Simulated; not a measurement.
# BaY3Si: what a guessed cell relaxes into

The task: take a trial cell of BaY3Si to zero force and stress.

Method: DFT PBE, scalar-relativistic, plane waves, PAW.

1 further run of the same task is left out (it didn't finish).

## (1) The structure to begin with

The structure is cubic, space group Pm-3m (No. 221). Conventional cell: a = 5.073 Å, b = 5.073 Å, c = 5.073 Å, α = 90.00°, β = 90.00°, γ = 90.00°. Ba (site symmetry m-3m) has 6 Y at 2.54 Å as nearest neighbours. Y (site symmetry 4/mmm) has 2 Ba at 2.54 Å and 8 Y at 3.59 Å and 4 Si at 3.59 Å as nearest neighbours. Around Si (site symmetry m-3m) lie 12 Y at 3.59 Å.

Structure file:

```
Ba Y Si
1.0
     5.07330    0.00000    0.00000
     0.00000    5.07330    0.00000
     0.00000    0.00000    5.07330
Ba Y Si
1 3 1
Cartesian
  2.5367 2.5367 2.5367
  0.0000 2.5367 2.5367
  2.5367 0.0000 2.5367
  2.5367 2.5367 0.0000
  0.0000 0.0000 0.0000
```

Recipe of the guess: species swapped into a database cell of Ca3GeN (Pm-3m, No. 221), with Y on the Ca sites, Si on the Ge sites and Ba on the N sites. Its size is a rough estimate.

## (2) A first look at the guess

Contents of input.yaml:

```yaml
crystal:
  lattice:
    - [5.07330454, 0.0, 0.0]
    - [0.0, 5.07330454, 0.0]
    - [0.0, 0.0, 5.07330454]
  atoms:
    - { symbol: Ba, position: [0.5, 0.5, 0.5] }
    - { symbol: "Y", position: [0.0, 0.5, 0.5] }
    - { symbol: "Y", position: [0.5, 0.0, 0.5] }
    - { symbol: "Y", position: [0.5, 0.5, 0.0] }
    - { symbol: Si, position: [0.0, 0.0, 0.0] }
basis:
  ecutwfc: 420
kpoints:
  mp_grid: { grid: [4, 4, 4] }
hamiltonian:
  xc: pbe
scf:
  occupations: { method: gaussian, width: 0.1 }
  lower_state_search: "off"
output:
  forces: true
  stress: true
  eigenvalues: true
```

Launch:

```console
> dft run input.yaml --threads 1 --pin off --max-ram 2560MiB --backend cpu --events-out ev --progress --plain --runs-dir out
```

The program printed, shortened:

```text
Warning: RAYON_NUM_THREADS=1 ignored (pool sized by the plan → 1); use --threads N
[...]
Pseudopotentials: kind: paw
Pseudopotential: Ba, paw, valence charge 10, recommended cutoff 420 eV (normal), Ba.paw
Pseudopotential: Y, paw, valence charge 11, recommended cutoff 420 eV (normal), Y.paw
Pseudopotential: Si, paw, valence charge 4, recommended cutoff 420 eV (normal), Si.paw
Functional definition: PBE
[...]
Crystal: 5 atoms, lattice volume = 130.579 Å³
Basis set: ecut = 420 eV, 2517 PW (Γ), exchange–correlation on 72×72×72 points (8 copies of the dense FFT grid, shifted against one another)
Bands: 29, of which v1, the nominal top of the filled ones, is band 24 counted from 1 (23 counted from 0)
Symmetry: 48 space group operations
Space group: Pm-3m (ITA 221), of the structure as read, at distance tolerance 5.1e-5 Å
k-points: 10 of 64
[...]
SCF iter   1: F=—  HF=-18123.388388 eV  |F-HF|=—  |Δ(HF+E_count)|=         —  Δρ=1.60e-2  dr2=9.82e-1  ethr=1.77e-3  ⟨swp⟩=6.6  Hψ=1466  notcnv=0
[...]
SCF iter   8: F=-18123.179162 eV  HF=-18123.179162 eV  |F-HF|=8.37e-11  |Δ(HF+E_count)|=   5.52e-8  Δρ=2.19e-6  dr2=8.35e-9  ethr=2.13e-10  ⟨swp⟩=7.5  Hψ=1317  notcnv=0
[...]
SCF converged after 8 iterations
Free energy (F): -18123.179162 eV
[...]
E sigma→0 (E₀):  -18123.161498 eV
Entropy (-TS):   -0.035329 eV (-7.066 meV/atom)
Fermi energy:    11.104706 eV
[...]
--- Forces (eV/Å), atoms counted from 1 ---
  atom   1  Ba     0.00000000     0.00000000     0.00000000
  atom   2  Y      0.00000000     0.00000000    -0.00000000
  atom   3  Y     -0.00000000    -0.00000000     0.00000000
  atom   4  Y     -0.00000000    -0.00000000    -0.00000000
  atom   5  Si    -0.00000000    -0.00000000    -0.00000000
[...]
--- Stress (GPa, compression-positive) ---
       15.120965       0.000000       0.000000
        0.000000      15.120965       0.000000
        0.000000      -0.000000      15.120965
  P = ⅓ Tr σ = 15.1210 GPa (151.210 kbar)
--- Band table (eV; the first three rows and the last of 10) ---
[...]
```

Wall time 2.5 s (1 thread of Arm Neoverse V2, shared host); peak memory 0.37 GiB.

Read-out: pressure 15.1 GPa, largest force 0.00 eV/Å, gap on this mesh none (metal). A guess like this is first relaxed loosely on the coarse mesh.

## (3) Coarse relaxation

input.yaml, as its differences from that of step 2:

```diff
@@ -24 +24,6 @@
   eigenvalues: true
+relax:
+  adjacent_minimum: "off"
+  f_tol: 0.04
+  max_steps: 70
+  cell: { stress_tol: 0.4 }
```

Launch:

```console
> dft run input.yaml --threads 1 --pin off --max-ram 2560MiB --backend cpu --events-out ev --progress --plain --runs-dir out
```

The program printed:

```text
Warning: RAYON_NUM_THREADS=1 ignored (pool sized by the plan → 1); use --threads N
Engine: dft, aarch64-unknown-linux-gnu
Pseudopotentials: kind: paw
Pseudopotential: Ba, paw, valence charge 10, recommended cutoff 420 eV (normal), Ba.paw
Pseudopotential: Y, paw, valence charge 11, recommended cutoff 420 eV (normal), Y.paw
Pseudopotential: Si, paw, valence charge 4, recommended cutoff 420 eV (normal), Si.paw
Functional definition: PBE
  parameter kappa = 0.804
  parameter beta = 0.06672455060314922
  exchange = pbe_x(kappa = kappa, mu = beta*pi^2/3)
  correlation = pbe_c(beta = beta)
Crystal: 5 atoms, lattice volume = 130.579 Å³
Basis set: ecut = 420 eV, 2517 PW (Γ), exchange–correlation on 72×72×72 points (8 copies of the dense FFT grid, shifted against one another)
Bands: 29, of which v1, the nominal top of the filled ones, is band 24 counted from 1 (23 counted from 0)
Symmetry: 48 space group operations
Space group: Pm-3m (ITA 221), of the structure as read, at distance tolerance 5.1e-5 Å
k-points: 10 of 64
Non-local potential: Ba, projectors of the file, l = 0: 3, l = 1: 2, l = 2: 2, l = 3: 2
Non-local potential: Y, projectors of the file, l = 0: 3, l = 1: 2, l = 2: 2, l = 3: 1
Non-local potential: Si, projectors of the file, l = 0: 2, l = 1: 2, l = 2: 2
PAW form: soft (Blöchl's): semilocal exchange-correlation on the pseudo side does not see the compensation charge
PAW one-centre angular grid: Ba, 194 points (default); XC on 64 Gauss nodes
PAW one-centre angular grid: Y, 590 points (default); XC on 64 Gauss nodes
PAW one-centre angular grid: Si, 110 points (default); XC on 64 Gauss nodes
Initial density: superposition of atomic densities (neutral atoms: chi_scale 0, normalization atom), corrected by the library's trained network
Initial wavefunctions: pseudopotential atomic-orbital guess
Functional: x = pbe(κ = 0.804, μ = 0.2195149727645171), c = pbe(β = 0.06672455060314922)
SCF iter   1: F=—  HF=-18123.388388 eV  |F-HF|=—  |Δ(HF+E_count)|=         —  Δρ=1.60e-2  dr2=9.82e-1  ethr=1.77e-3  ⟨swp⟩=6.6  Hψ=1466  notcnv=0
preconditioner: auto → Resta (q_TF=auto, 2.301 Å⁻¹)  ε∞=5.8  [insulator: Δε(μ)=0.173 eV  Ē_g=6.797 eV  σ=0.100 eV  W_gap=0.70  n_scr=26 (ndim 8)  ℏωp=14.9 eV  f_vac=0.000  D(μ)=3.39/eV (n_scr^D=26)  ε∞_Penn≈5.8]
SCF iter   2: F=—  HF=-18123.197908 eV  |F-HF|=—  |Δ(HF+E_count)|=   1.90e-1  Δρ=8.40e-3  dr2=1.12e-1  ethr=1.77e-3  ⟨swp⟩=2.6  Hψ=468  notcnv=0  defer=5
preconditioner: auto → Kerker (q_TF=auto, 2.301 Å⁻¹)  [metal: Δε(μ)=0.054 eV  Ē_g=6.737 eV  σ=0.100 eV  W_gap=0.30  n_scr=26 (ndim 8)  ℏωp=14.9 eV  f_vac=0.000  D(μ)=6.50/eV (n_scr^D=56)]
SCF iter   3: F=—  HF=-18123.180362 eV  |F-HF|=—  |Δ(HF+E_count)|=   1.75e-2  Δρ=3.67e-3  dr2=1.64e-2  ethr=2.38e-4  ⟨swp⟩=2.0  Hψ=456  notcnv=0  defer=4
SCF iter   4: F=—  HF=-18123.179126 eV  |F-HF|=—  |Δ(HF+E_count)|=   1.24e-3  Δρ=5.63e-4  dr2=6.62e-4  ethr=3.48e-5  ⟨swp⟩=2.4  Hψ=459  notcnv=0  defer=4
SCF iter   5: F=—  HF=-18123.179093 eV  |F-HF|=—  |Δ(HF+E_count)|=   3.29e-5  Δρ=1.30e-4  dr2=2.64e-5  ethr=1.41e-6  ⟨swp⟩=2.0  Hψ=423  notcnv=0  defer=4
SCF iter   6: F=—  HF=-18123.179162 eV  |F-HF|=—  |Δ(HF+E_count)|=   6.86e-5  Δρ=4.82e-5  dr2=3.97e-6  ethr=5.61e-8  ⟨swp⟩=2.1  Hψ=428  notcnv=0  defer=3
SCF iter   7: F=—  HF=-18123.179162 eV  |F-HF|=—  |Δ(HF+E_count)|=   4.81e-7  Δρ=1.15e-5  dr2=2.13e-7  ethr=8.45e-9  ⟨swp⟩=2.2  Hψ=430  notcnv=0  defer=3
SCF iter   8: F=-18123.179162 eV  HF=-18123.179162 eV  |F-HF|=8.37e-11  |Δ(HF+E_count)|=   5.52e-8  Δρ=2.19e-6  dr2=8.35e-9  ethr=2.13e-10  ⟨swp⟩=7.5  Hψ=1317  notcnv=0
SCF 1 converged in 8 iterations: F = -18123.179162 eV  dr2 = 8.35e-9
relax step   1: F+E_penalty+E_count = -18123.17916224 eV  Δ(F+E_penalty+E_count) = +0.000e0 eV  max|allowed force component| = 2.110e-29 eV/Å  Δτ_max = 0.0000 Å  P = +15.121 GPa  Ω = 130.579 Å³  (8 SCF iters, dr2 threshold 1.00e-7 eV, accepted)
Crystal: 5 atoms, lattice volume = 150.622 Å³
Basis set: ecut = 420 eV, 2945 PW (Γ), exchange–correlation on 72×72×72 points (8 copies of the dense FFT grid, shifted against one another)
Initial density: handed on by an earlier stage of this run
Initial wavefunctions: those handed on with the density
iter 1 solved again at ethr=2.30e-3 eV; its pass at ethr=3.10e-3 eV (dr2=1.08e0 eV) is discarded
SCF iter   1: F=—  HF=-18124.619392 eV  |F-HF|=—  |Δ(HF+E_count)|=         —  Δρ=1.25e-2  dr2=1.09e0  ethr=2.30e-3  ⟨swp⟩=1.6  Hψ=2003  notcnv=0
preconditioner: auto → Kerker (q_TF=auto, 2.247 Å⁻¹)  [metal: Δε(μ)=0.050 eV  Ē_g=5.741 eV  σ=0.100 eV  W_gap=0.28  n_scr=26 (ndim 8)  ℏωp=13.4 eV  f_vac=0.000  D(μ)=6.00/eV (n_scr^D=56)]
SCF iter   2: F=—  HF=-18124.456319 eV  |F-HF|=—  |Δ(HF+E_count)|=   1.63e-1  Δρ=6.32e-3  dr2=2.75e-1  ethr=2.30e-3  ⟨swp⟩=2.4  Hψ=507  notcnv=0
SCF iter   3: F=—  HF=-18124.397930 eV  |F-HF|=—  |Δ(HF+E_count)|=   5.84e-2  Δρ=1.59e-3  dr2=1.26e-2  ethr=5.84e-4  ⟨swp⟩=2.8  Hψ=491  notcnv=0  defer=4
SCF iter   4: F=—  HF=-18124.396760 eV  |F-HF|=—  |Δ(HF+E_count)|=   1.17e-3  Δρ=5.24e-4  dr2=6.29e-4  ethr=2.68e-5  ⟨swp⟩=2.4  Hψ=432  notcnv=0  defer=4
SCF iter   5: F=—  HF=-18124.396707 eV  |F-HF|=—  |Δ(HF+E_count)|=   5.25e-5  Δρ=1.36e-4  dr2=3.44e-5  ethr=1.34e-6  ⟨swp⟩=2.1  Hψ=496  notcnv=0  defer=4
SCF iter   6: F=—  HF=-18124.396744 eV  |F-HF|=—  |Δ(HF+E_count)|=   3.66e-5  Δρ=3.14e-5  dr2=2.39e-6  ethr=7.31e-8  ⟨swp⟩=2.3  Hψ=499  notcnv=0  defer=4
SCF iter   7: F=-18124.396744 eV  HF=-18124.396744 eV  |F-HF|=2.60e-8  |Δ(HF+E_count)|=   4.95e-7  Δρ=8.40e-6  dr2=1.40e-7  ethr=1.06e-9  ⟨swp⟩=10.4  Hψ=1759  notcnv=0
SCF 2 converged in 7 iterations: F = -18124.396744 eV  dr2 = 1.40e-7
relax step   2: F+E_penalty+E_count = -18124.39674427 eV  Δ(F+E_penalty+E_count) = -1.218e0 eV  max|allowed force component| = 1.296e-29 eV/Å  Δτ_max = 0.0000 Å  P = +5.128 GPa  Ω = 150.622 Å³  energy of the carried Pulay correction = -9.346e-4 eV  (7 SCF iters, dr2 threshold 5.00e-7 eV, accepted)
Crystal: 5 atoms, lattice volume = 163.467 Å³
Basis set: ecut = 420 eV, 3191 PW (Γ), exchange–correlation on 72×72×72 points (8 copies of the dense FFT grid, shifted against one another)
iter 1 solved again at ethr=7.24e-4 eV; its pass at ethr=3.10e-3 eV (dr2=3.40e-1 eV) is discarded
SCF iter   1: F=—  HF=-18124.717291 eV  |F-HF|=—  |Δ(HF+E_count)|=         —  Δρ=6.66e-3  dr2=3.45e-1  ethr=7.24e-4  ⟨swp⟩=2.0  Hψ=1836  notcnv=0
preconditioner: auto → Resta (q_TF=auto, 2.217 Å⁻¹)  ε∞=15.3  [insulator: Δε(μ)=0.108 eV  Ē_g=2.977 eV  σ=0.100 eV  W_gap=0.51  n_scr=26 (ndim 8)  ℏωp=11.2 eV  f_vac=0.000  D(μ)=4.20/eV (n_scr^D=26)  ε∞_Penn≈15.3]
SCF iter   2: F=—  HF=-18124.659031 eV  |F-HF|=—  |Δ(HF+E_count)|=   5.83e-2  Δρ=3.10e-3  dr2=6.63e-2  ethr=7.24e-4  ⟨swp⟩=2.6  Hψ=442  notcnv=0
preconditioner: auto → Kerker (q_TF=auto, 2.217 Å⁻¹)  [metal: Δε(μ)=0.064 eV  Ē_g=2.912 eV  σ=0.100 eV  W_gap=0.33  n_scr=26 (ndim 8)  ℏωp=11.2 eV  f_vac=0.000  D(μ)=3.65/eV (n_scr^D=26)]
SCF iter   3: F=—  HF=-18124.643510 eV  |F-HF|=—  |Δ(HF+E_count)|=   1.55e-2  Δρ=8.60e-4  dr2=2.72e-3  ethr=1.41e-4  ⟨swp⟩=2.2  Hψ=502  notcnv=0  defer=2
SCF iter   4: F=—  HF=-18124.643489 eV  |F-HF|=—  |Δ(HF+E_count)|=   2.03e-5  Δρ=3.13e-4  dr2=2.25e-4  ethr=5.79e-6  ⟨swp⟩=2.1  Hψ=482  notcnv=0  defer=2
SCF iter   5: F=—  HF=-18124.643613 eV  |F-HF|=—  |Δ(HF+E_count)|=   1.24e-4  Δρ=1.14e-4  dr2=4.88e-5  ethr=4.79e-7  ⟨swp⟩=2.3  Hψ=544  notcnv=0  defer=2
SCF iter   6: F=—  HF=-18124.643604 eV  |F-HF|=—  |Δ(HF+E_count)|=   9.07e-6  Δρ=4.07e-5  dr2=5.50e-6  ethr=1.04e-7  ⟨swp⟩=2.0  Hψ=376  notcnv=0  defer=2
SCF iter   7: F=-18124.643604 eV  HF=-18124.643604 eV  |F-HF|=3.06e-8  |Δ(HF+E_count)|=   4.86e-7  Δρ=6.51e-6  dr2=9.46e-8  ethr=1.06e-9  ⟨swp⟩=9.2  Hψ=2022  notcnv=0
SCF 3 converged in 7 iterations: F = -18124.643604 eV  dr2 = 9.46e-8
relax step   3: F+E_penalty+E_count = -18124.64360386 eV  Δ(F+E_penalty+E_count) = -2.469e-1 eV  max|allowed force component| = 4.128e-29 eV/Å  Δτ_max = 0.0000 Å  P = +1.320 GPa  Ω = 163.467 Å³  energy of the carried Pulay correction = -1.467e-3 eV  (7 SCF iters, dr2 threshold 5.00e-7 eV, accepted)
Crystal: 5 atoms, lattice volume = 168.445 Å³
Basis set: ecut = 420 eV, 3287 PW (Γ), exchange–correlation on 72×72×72 points (8 copies of the dense FFT grid, shifted against one another)
iter 1 solved again at ethr=8.56e-5 eV; its pass at ethr=3.10e-3 eV (dr2=4.02e-2 eV) is discarded
SCF iter   1: F=—  HF=-18124.675929 eV  |F-HF|=—  |Δ(HF+E_count)|=         —  Δρ=2.32e-3  dr2=4.28e-2  ethr=8.56e-5  ⟨swp⟩=2.0  Hψ=1833  notcnv=0
preconditioner: auto → Resta (q_TF=auto, 2.205 Å⁻¹)  ε∞=16.2  [insulator: Δε(μ)=0.132 eV  Ē_g=2.839 eV  σ=0.100 eV  W_gap=0.63  n_scr=26 (ndim 8)  ℏωp=11.1 eV  f_vac=0.000  D(μ)=3.02/eV (n_scr^D=18)  ε∞_Penn≈16.2]
SCF iter   2: F=—  HF=-18124.668567 eV  |F-HF|=—  |Δ(HF+E_count)|=   7.36e-3  Δρ=1.17e-3  dr2=1.02e-2  ethr=8.56e-5  ⟨swp⟩=2.0  Hψ=382  notcnv=0
SCF iter   3: F=—  HF=-18124.666700 eV  |F-HF|=—  |Δ(HF+E_count)|=   1.87e-3  Δρ=2.93e-4  dr2=2.80e-4  ethr=2.16e-5  ⟨swp⟩=2.0  Hψ=371  notcnv=0
SCF iter   4: F=—  HF=-18124.666979 eV  |F-HF|=—  |Δ(HF+E_count)|=   2.79e-4  Δρ=1.32e-4  dr2=8.46e-5  ethr=5.95e-7  ⟨swp⟩=2.3  Hψ=532  notcnv=0
SCF iter   5: F=—  HF=-18124.666963 eV  |F-HF|=—  |Δ(HF+E_count)|=   1.59e-5  Δρ=3.14e-5  dr2=2.67e-6  ethr=1.80e-7  ⟨swp⟩=2.0  Hψ=471  notcnv=0
SCF iter   6: F=-18124.666963 eV  HF=-18124.666963 eV  |F-HF|=1.17e-8  |Δ(HF+E_count)|=   1.00e-7  Δρ=8.99e-6  dr2=1.90e-7  ethr=1.06e-9  ⟨swp⟩=9.9  Hψ=1715  notcnv=0
SCF 4 converged in 6 iterations: F = -18124.666963 eV  dr2 = 1.90e-7
relax step   4: F+E_penalty+E_count = -18124.66696296 eV  Δ(F+E_penalty+E_count) = -2.336e-2 eV  max|allowed force component| = 1.319e-29 eV/Å  Δτ_max = 0.0000 Å  P = +0.225 GPa  Ω = 168.445 Å³  energy of the carried Pulay correction = -1.661e-3 eV  (6 SCF iters, dr2 threshold 5.00e-7 eV, accepted)
Basis set: ecut = 420 eV, 3287 PW (Γ), exchange–correlation on 80×80×80 points (8 copies of the dense FFT grid, shifted against one another)
Initial wavefunctions: pseudopotential atomic-orbital guess (no wavefunctions were taken with the density)
iter 1 solved again at ethr=2.81e-7 eV; its pass at ethr=3.10e-3 eV (dr2=1.32e-4 eV) is discarded
SCF iter   1: F=—  HF=-18124.670617 eV  |F-HF|=—  |Δ(HF+E_count)|=         —  Δρ=1.02e-4  dr2=2.83e-6  ethr=2.81e-7  ⟨swp⟩=3.3  Hψ=2266  notcnv=0
preconditioner: auto → Resta (q_TF=auto, 2.205 Å⁻¹)  ε∞=16.6  [insulator: Δε(μ)=0.163 eV  Ē_g=2.810 eV  σ=0.100 eV  W_gap=0.74  n_scr=26 (ndim 8)  ℏωp=11.1 eV  f_vac=0.000  D(μ)=2.56/eV (n_scr^D=18)  ε∞_Penn≈16.6]
SCF iter   2: F=—  HF=-18124.670642 eV  |F-HF|=—  |Δ(HF+E_count)|=   2.52e-5  Δρ=5.41e-5  dr2=6.41e-7  ethr=6.03e-9  ⟨swp⟩=2.0  Hψ=424  notcnv=0
SCF iter   3: F=—  HF=-18124.670654 eV  |F-HF|=—  |Δ(HF+E_count)|=   1.12e-5  Δρ=4.47e-6  dr2=1.80e-8  ethr=1.36e-9  ⟨swp⟩=2.1  Hψ=505  notcnv=0
SCF iter   4: F=—  HF=-18124.670654 eV  |F-HF|=—  |Δ(HF+E_count)|=   5.73e-8  Δρ=1.08e-6  dr2=3.21e-9  ethr=6.81e-12  ⟨swp⟩=6.3  Hψ=1358  notcnv=0
SCF iter   5: F=-18124.670654 eV  HF=-18124.670654 eV  |F-HF|=5.46e-11  |Δ(HF+E_count)|=   1.04e-9  Δρ=2.87e-7  dr2=2.26e-10  ethr=6.81e-12  ⟨swp⟩=4.0  Hψ=867  notcnv=0
SCF 5 converged in 5 iterations: F = -18124.670654 eV  dr2 = 2.26e-10
relax step   5: F+E_penalty+E_count = -18124.67065365 eV  Δ(F+E_penalty+E_count) = -3.691e-3 eV  max|allowed force component| = 7.967e-30 eV/Å  Δτ_max = 0.0000 Å  P = +0.254 GPa  Ω = 168.445 Å³  stress off target by 2.54e-1 GPa  SCF on the basis re-selected at this cell (its energy is not comparable with the rows above)  (5 SCF iters)
basis re-selected at this cell: Δ(F+E_penalty+E_count) = -3.691e-3 eV, ΔP = +0.029 GPa vs the last step (what re-selecting the basis moved, of the pressure what is left beyond the Pulay correction that the steps carried, after the strain that the cell walked since its last selection, with what the two solves' SCF thresholds leave and, on support functions, any second-order correction that the steps lacked; it is no measure of the basis error at this ecutwfc). The dense FFT grid was sized anew with the basis: this SCF ran on 40×40×40 points, the steps before it on 36×36×36, so part of this shift can come from that change (see relax.cell in the input reference). This SCF's stress stands 2.54e-1 GPa from its target on what of the cell is left free (relax.cell.stress_tol is 4.00e-1 GPa) and its largest allowed force component is 7.97e-30 eV/Å (relax.f_tol is 4.00e-2 eV/Å): within both
SCF converged after 5 iterations
Free energy (F): -18124.670654 eV
Harris-Foulkes:  -18124.670654 eV  (|F-HF|=5.46e-11)
Internal energy: -18124.657858 eV  (E = F + TS)
E sigma→0 (E₀):  -18124.664256 eV
Entropy (-TS):   -0.012796 eV (-2.559 meV/atom)
Fermi energy:    8.208477 eV
--- Per-component energies (eV) ---
  E_band       = -460.194569
  E_kinetic    = 1131.530102
  E_local      = -2839.196203  (includes V_loc(G=0)·N_el)
  E_nonlocal   = 236.646370
  E_hartree    = 994.781836
  E_xc         = -743.019092
  E_vxc        = -780.234984  (∫ρ·V_xc dr)
  E_paw        = -14215.619139  (= ΣΔE_a)
  E_vpaw       = -198.503824  (= ΣTr[D̂ρ^β])
  E_aug_tail   = 0.000013  (compensation charges beyond the density's cutoff)
  E_ewald      = -2689.781745
  E_smearing   = -0.012796  (= −TS)
  E_closure    = -0.000000  (closes the sum)
  Σ components = -18124.670654   (vs F -18124.670654, Δ=0.00e0)
--- Forces (eV/Å), atoms counted from 1 ---
  atom   1  Ba    -0.00000000     0.00000000    -0.00000000
  atom   2  Y      0.00000000     0.00000000     0.00000000
  atom   3  Y      0.00000000    -0.00000000    -0.00000000
  atom   4  Y     -0.00000000    -0.00000000     0.00000000
  atom   5  Si     0.00000000    -0.00000000    -0.00000000
  max |Σ_I F_I| component: 7.49e-30 eV/Å
--- Stress (GPa, compression-positive) ---
        0.254419       0.000000      -0.000000
        0.000000       0.254419       0.000000
       -0.000000       0.000000       0.254419
  P = ⅓ Tr σ = 0.2544 GPa (2.544 kbar)
--- Band table (eV; the first three rows and the last of 10) ---
  k-point 0: bands = ["-35.0684", "-35.0339", "-35.0339", "-19.8123", "-15.5538", "-15.5538", "-15.5538", "-14.9882", "-14.9882", "-14.9882", "-14.9849", "-14.9849", "-14.9849", "-4.7810", "-4.7810", "-4.7810", "1.5117", "6.1037", "6.1037", "6.1037", "6.9880", "7.1004", "7.1004", "7.9015", "7.9015", "7.9015", "8.1438", "8.1438", "10.0156"]
  k-point 1: bands = ["-35.0639", "-35.0379", "-35.0338", "-19.8981", "-15.5466", "-15.5466", "-15.3225", "-14.9934", "-14.9934", "-14.9929", "-14.9863", "-14.9863", "-14.9858", "-5.2517", "-4.8025", "-4.8025", "1.6477", "6.0081", "6.1658", "6.3227", "6.3227", "7.2758", "7.7793", "8.0334", "8.0334", "8.1367", "8.3072", "9.6338", "9.9782"]
  k-point 2: bands = ["-35.0569", "-35.0443", "-35.0338", "-19.9781", "-15.5393", "-15.5393", "-15.0607", "-15.0246", "-15.0000", "-15.0000", "-14.9867", "-14.9864", "-14.9864", "-5.6997", "-4.8238", "-4.8238", "1.7999", "5.3973", "6.2330", "6.5117", "6.5117", "7.4399", "8.4843", "8.6081", "8.6584", "8.6887", "8.6887", "9.2193", "9.2193"]
  k-point 9: bands = ["-35.0443", "-35.0443", "-35.0443", "-20.2754", "-15.2744", "-15.2744", "-15.0752", "-15.0752", "-15.0752", "-14.9269", "-14.9269", "-14.9269", "-14.6643", "-5.7851", "-5.7851", "-5.7851", "1.9161", "6.7150", "6.7150", "6.7150", "7.6830", "7.6830", "7.6830", "8.8898", "8.8898", "8.8898", "9.3265", "10.5329", "10.5329"]
--- Relaxed structure (4 steps of the walk, 4 accepted, 1 SCFs on fresh bases) ---
  F+E_penalty+E_count = -18124.67065365 eV   max|allowed force component| = 7.967e-30 eV/Å   (the final SCF, on the basis selected at the relaxed cell)
  cell:  # Å, volume = 168.4451 Å³
    - [5.522717504851068, -3.599081583573647e-33, -2.5679065925163146e-33]
    - [-3.085500265070384e-33, 5.522717504851068, 0.0]
    - [-2.5679065925163146e-33, 0.0, 5.522717504851068]
  atoms:
    - { symbol: Ba, position: [0.5, 0.5, 0.5] }
    - { symbol: Y, position: [9.095072297711512e-36, 0.5, 0.5] }
    - { symbol: Y, position: [0.5, -9.292791261451766e-36, 0.5] }
    - { symbol: Y, position: [0.5, 0.5, 1.4038046373606983e-36] }
    - { symbol: Si, position: [-3.4205380601292817e-35, 1.9376458375264253e-35, -1.7596987708044232e-36] }
```

Run time: 14 s. Hardware: 1 thread of Arm Neoverse V2, shared host; peak memory 0.42 GiB.

The steps of the relaxation:

| step | E - E(step 1) (eV/cell) | largest force component (eV/Å) | pressure (GPa) | volume (Å³) |
| --- | --- | --- | --- | --- |
| 1 | 0.0000 | 0.0000 | 15.12 | 130.58 |
| 2 | -1.2176 | 0.0000 | 5.13 | 150.62 |
| 3 | -1.4644 | 0.0000 | 1.32 | 163.47 |
| 4 | -1.4878 | 0.0000 | 0.23 | 168.45 |
| 5 | -1.4915 | 0.0000 | 0.25 | 168.45 |

Step 1 is the start. Step 5 repeats the geometry before it on a plane-wave basis chosen anew for that cell, so its energy need not be comparable with the rows above.

|  | before | after | change |
| --- | --- | --- | --- |
| a (Å) | 5.073 | 5.523 | +8.9 % |
| b (Å) | 5.073 | 5.523 | +8.9 % |
| c (Å) | 5.073 | 5.523 | +8.9 % |
| volume (Å³/atom) | 26.12 | 33.69 | +29.0 % |
| shortest distance (Å) | 2.537 | 2.761 | +8.9 % |
| space group (0.01 Å) | Pm-3m | Pm-3m | same |

Forces and stress were held to the start's 48 operations: a distortion of lower symmetry was not tested.

(Part 1 of 2 ends here.)
